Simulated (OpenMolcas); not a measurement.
**InSiH3OF (SMILES [F][In][O][SiH3]): a chain of runs**

We compute a single-point energy (ROHF/ANO-R0), then a single-point energy (CASSCF(3,3)/ANO-R1), then the energy along one coordinate (CASPT2(3,3)/ANO-R1), then an energy scan (SC-NEVPT2(3,3)/ANO-R1), then an energy scan (MC-PDFT[tPBE](3,3)/ANO-R1) of InSiH3OF. 

The results are computed with OpenMolcas 26.06.

## (1) The structure to begin with

InSiH3OF: 7 atoms, total charge 0, spin state doublet. SMILES: `[F][In][O][SiH3]`. Geometry: relaxed at PBE0-D4/def2-TZVP. This is one conformer, not always the lowest.

Bond lengths: F1–In2 1.963 Å, In2–O3 1.987 Å, O3–Si4 1.637 Å, Si4–H5 1.488 Å, Si4–H6 1.490 Å, Si4–H7 1.490 Å. Angles: F1–In2–O3 115.7°, In2–O3–Si4 134.9°, O3–Si4–H5 108.3°, O3–Si4–H6 111.6°, O3–Si4–H7 111.5°, H5–Si4–H6 108.7°, H5–Si4–H7 108.7°, H6–Si4–H7 107.9°.

## (2) A single-point energy at ROHF/ANO-R0 (sfX2C) (run 1)

The input, mol.xyz:

```xyz
7

F     -0.133500    -2.447500     1.820600
In    -0.761200    -2.248400    -0.028200
O     -0.475400    -0.461700    -0.849100
Si     0.186800     0.948700    -0.346200
H      0.075900     1.937000    -1.452700
H     -0.518200     1.488800     0.850500
H      1.625500     0.783000     0.005100
```

The input, step1.input:

```
&GATEWAY
 COORD=mol.xyz
 BASIS=ANO-R0
 GROUP=NoSym

&SEWARD

&SCF
 UHF
 SPIN=2
 PRORBITALS=0

&RASSCF
 FILEORB=$Project.UnaOrb
 SPIN=2
 NACTEL=1 0 0
 INACTIVE=41
 RAS2=1
 OUTORBITALS=Canonical
 ORBLISTING=Nothing
```

The run is started by

```
$ export MOLCAS_MEM=1860
$ pymolcas step1.input > step1.log
```

Log, cut to the lines that bear on the results:

```text
--- Start Module: gateway ---
[...]
--- Stop Module: gateway /rc=_RC_ALL_IS_WELL_ ---
[...]
      Basis functions           49
[...]
--- Start Module: scf ---
[...]
       Convergence after  22 Iterations
[...]
::    Total SCF energy                              -6343.4815239216
[...]
      Total spin, S                                     0.5441908839
[...]
--- Stop Module: scf /rc=_RC_ALL_IS_WELL_ ---
[...]
--- Start Module: rasscf ---
[...]
      Number of active orbitals                  1
[...]
      Spin quantum number                      0.5
[...]
      Active orbitals                            1
[...]
      Number of CSFs                             1
[...]
      Number of root(s) required                 1
[...]
      Convergence after 18 iterations
[...]
      printout of CI-coefficients larger than  0.05 for root  1
      energy=   -6343.472181
      conf/sym  1     Coeff  Weight
             1  u   1.00000 1.00000
      Natural orbitals and occupation numbers for root  1
      sym 1:   1.000000
      ************************************************************************************************************************
      *                                                    Final results                                                     *
[...]
::    RASSCF root number  1 Total energy:  -6343.47218075
[...]
      Total electronic charge=   83.000000
      Total            charge=   -0.000000
[...]
      Dipole Moment (debye):
      Origin of the operator (angstrom)=   -0.5041   -1.5559    0.0413
                   X= -6.3411E-01               Y= -2.8899E+00               Z=  8.8639E-01           Total=  3.0886E+00
      Quadrupole Moment (debye*angstrom):
[...]
--- Stop Module: rasscf /rc=_RC_ALL_IS_WELL_ ---
[...]
```

It took 9.3 s on 1 thread of Intel Xeon Platinum 8375C at 2.90GHz (Ice Lake), shared host; peak memory 0.42 GiB.

## (3) The energy at CASSCF(3,3)/ANO-R1 (sfX2C, RICD fitting) (run 2)

mol.xyz is that of step 2.

The input, step2.inp:

```
* FH3InOSi CASSCF

&GATEWAY
 Coord
 mol.xyz
 Basis
 ANO-R0
 Group
 NoSym

&SEWARD

&RASSCF
 FileOrb
 $CurrDir/step1.RasOrb
 Alter
 2
 1 36 41
 1 43 49
 Spin
 2
 Nactel
 3 0 0
 Inactive
 40
 Ras2
 3
 OrbListing
 Nothing
>>> COPY $Project.RunFile RUNFIL1
>>> COPY $Project.RasOrb INPORB

&GATEWAY
 Coord
 mol.xyz
 Basis
 ANO-R1
 Group
 NoSym
 RICD

&SEWARD
>>> COPY $Project.RunFile RUNFIL2

&EXPBAS

&RASSCF
 FileOrb
 $Project.ExpOrb
 Spin
 2
 Nactel
 3 0 0
 Inactive
 40
 Ras2
 3
 OrbListing
 Nothing
```

The run is started by

```
$ export MOLCAS_MEM=1860
$ pymolcas step2.inp > step2.log
```

Log, cut to the lines that bear on the results:

```text
--- Start Module: gateway ---
[...]
      Basis functions           49
[...]
      Number of active orbitals                  3
[...]
      Spin quantum number                      0.5
[...]
      Active orbitals                            3
[...]
      Number of CSFs                             8
[...]
      Number of root(s) required                 1
[...]
      Convergence after 19 iterations
[...]
      printout of CI-coefficients larger than  0.05 for root  1
      energy=   -6343.490846
      conf/sym  111     Coeff  Weight
             1  2u0   0.99273 0.98552
             8  0u2   0.11922 0.01421
      Natural orbitals and occupation numbers for root  1
      sym 1:   1.971235   0.999878   0.028887
      ************************************************************************************************************************
      *                                                    Final results                                                     *
[...]
::    RASSCF root number  1 Total energy:  -6343.49084625
[...]
      Basis functions          104
[...]
      Convergence after 42 iterations
[...]
::    RASSCF root number  1 Total energy:  -6344.17139929
[...]
      Total electronic charge=   83.000000
      Total            charge=   -0.000000
[...]
```

Wall time 37 s (1 thread of Intel Xeon Platinum 8375C at 2.90GHz (Ice Lake), shared host); peak memory 0.42 GiB.

## (4) The energy along one coordinate at CASPT2(3,3)/ANO-R1 (sfX2C, RICD fitting, ipea shift 0.25 Eh, pt2 variant SS) (run 3)

The input, step3.input:

```
>>> EXPORT MOLCAS_PRINT=2
>>> COPY $CurrDir/step2.RasOrb $Project.RasOrb
>>> ForEach K in (1, 2, 3, 4, 5, 6, 7, 8, 9)
&GATEWAY
Coord=$CurrDir/point$K.xyz
Basis=ANO-R1
Group=NoSym
RICD
&SEWARD
&RASSCF
FileOrb=$Project.RasOrb
Spin=2
Nactel=3 0 0
Inactive=40
Ras2=3
OrbListing=Nothing
&CASPT2
Imaginary=0.2
Frozen=25
>>> EndDo
```

The run is started by

```
$ export MOLCAS_MEM=1860
$ pymolcas step3.input > step3.log
```

Log:

```text
--- Start Module: gateway ---

                                              &GATEWAY

                       available to each process: 1.9 GB of memory, 1 thread

++    Symmetry information:
      ---------------------

                    Character Table for C1

                             E
                    a        1  x, y, xy, Rz, z, xz, Ry, yz, Rx, I
--

++    Basis set information:
      ----------------------

      Basis set label: F.ANO-R...3S2P1D.

      Electronic valence basis set:
      ------------------
      Associated Effective Charge   9.000000 au
      Associated Actual Charge      9.000000 au
      Nuclear Model: Finite nucleus - Gaussian distribution
        Gaussian exponent, Xi/bohr**(-2):  5.35469E+08

      Shell  nPrim  nBasis  Cartesian Spherical Contaminant
         s      13       3        X
         p       8       2        X
         d       4       1                 X

      Basis set label: IN.ANO-R...6S5P3D1F.

      Electronic valence basis set:
      ------------------
      Associated Effective Charge  49.000000 au
      Associated Actual Charge     49.000000 au
      Nuclear Model: Finite nucleus - Gaussian distribution
        Gaussian exponent, Xi/bohr**(-2):  1.95486E+08

      Shell  nPrim  nBasis  Cartesian Spherical Contaminant
         s      23       6        X
         p      18       5        X
         d      12       3                 X
         f       6       1                 X

      Basis set label: O.ANO-R...3S2P1D.

      Electronic valence basis set:
      ------------------
      Associated Effective Charge   8.000000 au
      Associated Actual Charge      8.000000 au
      Nuclear Model: Finite nucleus - Gaussian distribution
        Gaussian exponent, Xi/bohr**(-2):  5.86314E+08

      Shell  nPrim  nBasis  Cartesian Spherical Contaminant
         s      13       3        X
         p       8       2        X
         d       4       1                 X

      Basis set label: SI.ANO-R...4S3P1D.

      Electronic valence basis set:
      ------------------
      Associated Effective Charge  14.000000 au
      Associated Actual Charge     14.000000 au
      Nuclear Model: Finite nucleus - Gaussian distribution
        Gaussian exponent, Xi/bohr**(-2):  4.34677E+08

      Shell  nPrim  nBasis  Cartesian Spherical Contaminant
         s      16       4        X
         p      11       3        X
         d       7       1                 X

      Basis set label: H.ANO-R...2S1P.

      Electronic valence basis set:
      ------------------
      Associated Effective Charge   1.000000 au
      Associated Actual Charge      1.000000 au
      Nuclear Model: Finite nucleus - Gaussian distribution
        Gaussian exponent, Xi/bohr**(-2):  2.12482E+09

      Shell  nPrim  nBasis  Cartesian Spherical Contaminant
         s       7       2        X
         p       4       1        X
--

++    Molecular structure info:
      -------------------------

                    ************************************************
                    **** Cartesian Coordinates / bohr, angstrom ****
                    ************************************************

     Center  Label                x              y              z                     x              y              z
        1      F1              -0.127492      -4.359324       3.535203             -0.067466      -2.306855       1.870749
        2      IN2             -1.313673      -3.983080       0.041478             -0.695166      -2.107755       0.021949
        3      O3              -0.773590      -0.606706      -1.509799             -0.409366      -0.321055      -0.798951
        4      SI4              0.353001       1.792783      -0.654223              0.186800       0.948700      -0.346200
        5      H5               0.143430       3.660400      -2.745205              0.075900       1.937000      -1.452700
        6      H6              -0.979256       2.813424       1.607212             -0.518200       1.488800       0.850500
        7      H7               3.071750       1.479656       0.009638              1.625500       0.783000       0.005100

                    ***************************************
                    *    InterNuclear Distances / bohr    *
                    ***************************************

               1 F1            2 IN2           3 O3            4 SI4           5 H5            6 H6
    1 F1       0.000000
    2 IN2      3.708734        0.000000
    3 O3       6.320730        3.754737        0.000000
    4 SI4      7.458592        6.051644        2.785456        0.000000
    5 H5      10.189843        8.265079        4.536005        2.811426        0.000000
    6 H6       7.476026        6.982537        4.631991        2.816151        4.573984        0.000000
    7 H7       7.533820        7.005314        4.631223        2.816089        4.573823        4.554320

               7 H7
    7 H7       0.000000

                    *******************************************
                    *    InterNuclear Distances / angstrom    *
                    *******************************************

[... 163 lines left out ...]
      Convergence after 18 iterations
[... 12 lines left out ...]
      conf/sym  111     Coeff  Weight
[... 14 lines left out ...]
      RASSCF energy for state  1                  -6344.15144163
[... 42 lines left out ...]
      Dipole Moment (debye):
[... 146 lines left out ...]
      Imaginary shift                            0.20
[... 49 lines left out ...]
      Total energy:           -6344.9840047928
[... 310 lines left out ...]
                                         RASSCF iterations: Energy and convergence statistics
[... 22 lines left out ...]
      energy=   -6344.171404
[... 11 lines left out ...]
++    Final optimization conditions:
[... 17 lines left out ...]
      Von Neumann Entropy (Root   1) =  0.57949
[... 133 lines left out ...]
 ###    WARNING: User changed nr of frozen orbitals.                         ###
[... 87 lines left out ...]
      Reference energy:       -6344.1714040063
[... 245 lines left out ...]
      Nuclear repulsion energy =  429.39902566
[... 89 lines left out ...]
      printout of CI-coefficients larger than  0.05 for root  1
[... 9 lines left out ...]
      *                                                    Final results                                                     *
[... 19 lines left out ...]
::    RASSCF root number  1 Total energy:  -6344.15557621
[... 122 lines left out ...]
      Spin density orbitals for root   1 are written to the SPDORB.1 file
[... 97 lines left out ...]
  FINAL CASPT2 RESULT:
[... 32 lines left out ...]
::    CASPT2 Root  1     Total energy:  -6344.99125963
[... 303 lines left out ...]
      Note: transformation to natural orbitals
[... 8 lines left out ...]
      Natural orbitals and occupation numbers for root  1
[... 20 lines left out ...]
      Final state energy(ies):
[... 124 lines left out ...]
      Natural orbitals for root   1 are written to the RASORB.1 file
[... 72 lines left out ...]
 Compute H0 matrices for state    1
[... 33 lines left out ...]
      Reference weight:           0.82076
[... 324 lines left out ...]
      Convergence after 80 iterations
[... 12 lines left out ...]
      conf/sym  111     Coeff  Weight
[... 15 lines left out ...]
      RASSCF energy for state  1                  -6344.05892722
[... 42 lines left out ...]
      Dipole Moment (debye):
[... 146 lines left out ...]
      Imaginary shift                            0.20
[... 50 lines left out ...]
      Total energy:           -6344.8851756731
[... 309 lines left out ...]
                                         RASSCF iterations: Energy and convergence statistics
[... 22 lines left out ...]
      energy=   -6344.017250
[... 15 lines left out ...]
++    Final optimization conditions:
[... 17 lines left out ...]
      Von Neumann Entropy (Root   1) =  1.12912
[... 133 lines left out ...]
 ###    WARNING: User changed nr of frozen orbitals.                         ###
[... 87 lines left out ...]
      Reference energy:       -6344.0172501827
[... 245 lines left out ...]
      Nuclear repulsion energy =  375.21303364
[... 89 lines left out ...]
      printout of CI-coefficients larger than  0.05 for root  1
[... 13 lines left out ...]
      *                                                    Final results                                                     *
[... 19 lines left out ...]
::    RASSCF root number  1 Total energy:  -6344.00338950
[... 122 lines left out ...]
      Spin density orbitals for root   1 are written to the SPDORB.1 file
[... 96 lines left out ...]
  FINAL CASPT2 RESULT:
[... 30 lines left out ...]
::    CASPT2 Root  1     Total energy:  -6344.80953614
[... 303 lines left out ...]
      Note: transformation to natural orbitals
[... 8 lines left out ...]
      Natural orbitals and occupation numbers for root  1
[... 20 lines left out ...]
      Final state energy(ies):
[... 124 lines left out ...]
      Natural orbitals for root   1 are written to the RASORB.1 file
[... 72 lines left out ...]
 Compute H0 matrices for state    1
[... 32 lines left out ...]
      Reference weight:           0.82765
[... 318 lines left out ...]
      Convergence after 13 iterations
[... 12 lines left out ...]
      conf/sym  111     Coeff  Weight
[... 14 lines left out ...]
      RASSCF energy for state  1                  -6344.00341492
[... 42 lines left out ...]
      Dipole Moment (debye):
[... 74 lines left out ...]
      NBO located      1.000 non-bonded electrons on atom IN2
      NBO located      1.000 non-bonded electrons on atom IN2
      NBO located      1.000 non-bonded electrons on atom IN2
      NBO located      1.000 non-bonded electrons on atom IN2
      NBO located      1.000 non-bonded electrons on atom IN2
      NBO located      1.000 non-bonded electrons on atom O3
      NBO located      0.978 non-bonded electrons on atom SI4
      NBO located      1.000 non-bonded electrons on atom SI4
      NBO located      1.000 non-bonded electrons on atom SI4
      NBO located      0.992 non-bonded electrons on atom SI4
      NBO located      0.991 non-bonded electrons on atom SI4
      The remaining    8.377 electrons are to be considered as diffuse
--

--

      Average orbitals are written to the RASORB file
      Natural orbitals for root   1 are written to the RASORB.1 file
      Spin density orbitals for root   1 are written to the SPDORB.1 file

--- Stop Module: rasscf /rc=_RC_ALL_IS_WELL_ ---
--- Module rasscf spent 5 seconds ---

--- Start Module: caspt2 ---

                                              &CASPT2

                       available to each process: 1.9 GB of memory, 1 thread

 ###############################################################################
 ###    WARNING: User changed nr of frozen orbitals.                         ###
 ###############################################################################

++    Wave function specifications:
      -----------------------------

      Number of closed shell electrons          30
      Number of electrons in active shells       3
      Max number of holes in RAS1 space          0
      Max number of electrons in RAS3 space      0
      Number of inactive orbitals               15
      Number of active orbitals                  3
      Number of secondary orbitals              61
      Spin quantum number                      0.5
      State symmetry                             1
      Number of CSFs                             8
      Number of CASSCF root(s) available         1
      CASPT2 state passed to geometry opt.       1
      A file JOBMIX will be created
      This is a CASSCF or RASSCF reference function
--

++    Orbital specifications:
      -----------------------

      Symmetry species                           1
                                                 a
      Frozen orbitals                           25
      Inactive orbitals                         15
      Active orbitals                            3
      Secondary orbitals                        61
      Deleted orbitals                           0
      Number of basis functions                104
--

++    CASPT2 specifications:
      ----------------------

      Type of calculation                        SS-CASPT2
      Fock operator                              state-specific
      IPEA shift                                 0.25
      Real shift                                 0.00
      Imaginary shift                            0.20
      The input orbitals will be transformed to quasi-canonical
--

--------------------------------------------------------------------------------
 Estimated memory requirements:
  POLY3 :                   250248
  RHS:                      728804
  SIGMA :                   703840
  PRPCTL:                        0
 Available workspace:    232484808

++ CASPT2 computation for group   1

********************************************************************************
 Multi-State initialization phase begins for group   1
--------------------------------------------------------------------------------
********************************************************************************
 Compute H0 matrices for state    1
--------------------------------------------------------------------------------
--------------------------------------------------------------------------------
 H0 matrices have been computed.

********************************************************************************
  CASPT2 EQUATION SOLUTION
--------------------------------------------------------------------------------

  Total nr of CASPT2 parameters:
   Before reduction:      664083
   After  reduction:      654852

 Variance of |WF0>:       3.8499070286

 The contributions to the second order correlation energy in atomic units.
-----------------------------------------------------------------------------------------------------------------------------
  IT.      VJTU        VJTI        ATVX        AIVX        VJAI        BVAT        BJAT        BJAI        TOTAL       RNORM
-----------------------------------------------------------------------------------------------------------------------------
   1    -0.000004   -0.000751   -0.000015   -0.021668   -0.027373   -0.001586   -0.079294   -0.668224   -0.798916    0.001872
   2    -0.000004   -0.000761   -0.000016   -0.021752   -0.027415   -0.001590   -0.079366   -0.668254   -0.799157    0.000189
   3    -0.000004   -0.000761   -0.000016   -0.021754   -0.027414   -0.001590   -0.079368   -0.668253   -0.799160    0.000020
   4    -0.000004   -0.000761   -0.000016   -0.021754   -0.027414   -0.001590   -0.079367   -0.668252   -0.799158    0.000002
-----------------------------------------------------------------------------------------------------------------------------

  FINAL CASPT2 RESULT:

      Reference energy:       -6344.0034149239
      E2 (Non-variational):      -0.7991580344
      Shift correction:          -0.0030186507
      E2 (Variational):          -0.8021766851
      Total energy:           -6344.8055916089
      Residual norm:              0.0000003503
      Reference weight:           0.82814

      Contributions to the CASPT2 correlation energy
      Active & Virtual Only:         -0.0016060404
      One Inactive Excited:          -0.1011249327
      Two Inactive Excited:          -0.6964270613

++ Denominators, etc.
--------------------------------------------------------------------------------------------------------------
 Report on small energy denominators, large coefficients, and large energy contributions.
CASE  SYMM ACTIVE-MIX  NON-ACTIVE INDICES          DENOMINATOR     RHS VALUE       COEFFICIENT     CONTRIBUTION
ATVX     1  Mu1.0001  Se1.044                       0.16873515      0.00000003     -0.00000033     -0.00000000
ATVX     1  Mu1.0001  Se1.045                       0.19265513     -0.00000472      0.00015270     -0.00000000
ATVX     1  Mu1.0001  Se1.046                       0.27540335      0.00007856     -0.00009604     -0.00000001
[... 13 lines of this table left out ...]
BJAIM    1  Se1.100 In1.035 Se1.100 In1.036         7.52470540      0.25269631     -0.03355926     -0.00848030
--

   (Skipping property calculation,
    use PROP keyword to activate)
--

  Total CASPT2 energies:
::    CASPT2 Root  1     Total energy:  -6344.80559161

  A NEW JOBIPH FILE NAMED 'JOBMIX' IS PREPARED.
********************************************************************************
--- Stop Module: caspt2 /rc=_RC_ALL_IS_WELL_ ---
--- Module caspt2 spent 1 second ---

>>> END FOREACH

.##################.
.# Happy landing! #.
.##################.

    Timing: Wall=220.60 User=206.78 System=13.66
```

It took 3.7 min on 1 thread of Intel Xeon Platinum 8375C at 2.90GHz (Ice Lake), shared host; peak memory 0.28 GiB.

The scan, from its lowest point:

| Si4–O3 (Å) | energy (kJ/mol) |
| --- | --- |
| 1.474 | 56.8 |
| 1.637 | 0.0 |
| 1.801 | 37.8 |
| 2.047 | 154.6 |
| 2.374 | 316.3 |
| 2.783 | 454.0 |
| 3.275 | 514.9 |
| 3.929 | 522.7 |
| 4.912 | 525.2 |

(Part 1 of 3 ends here.)
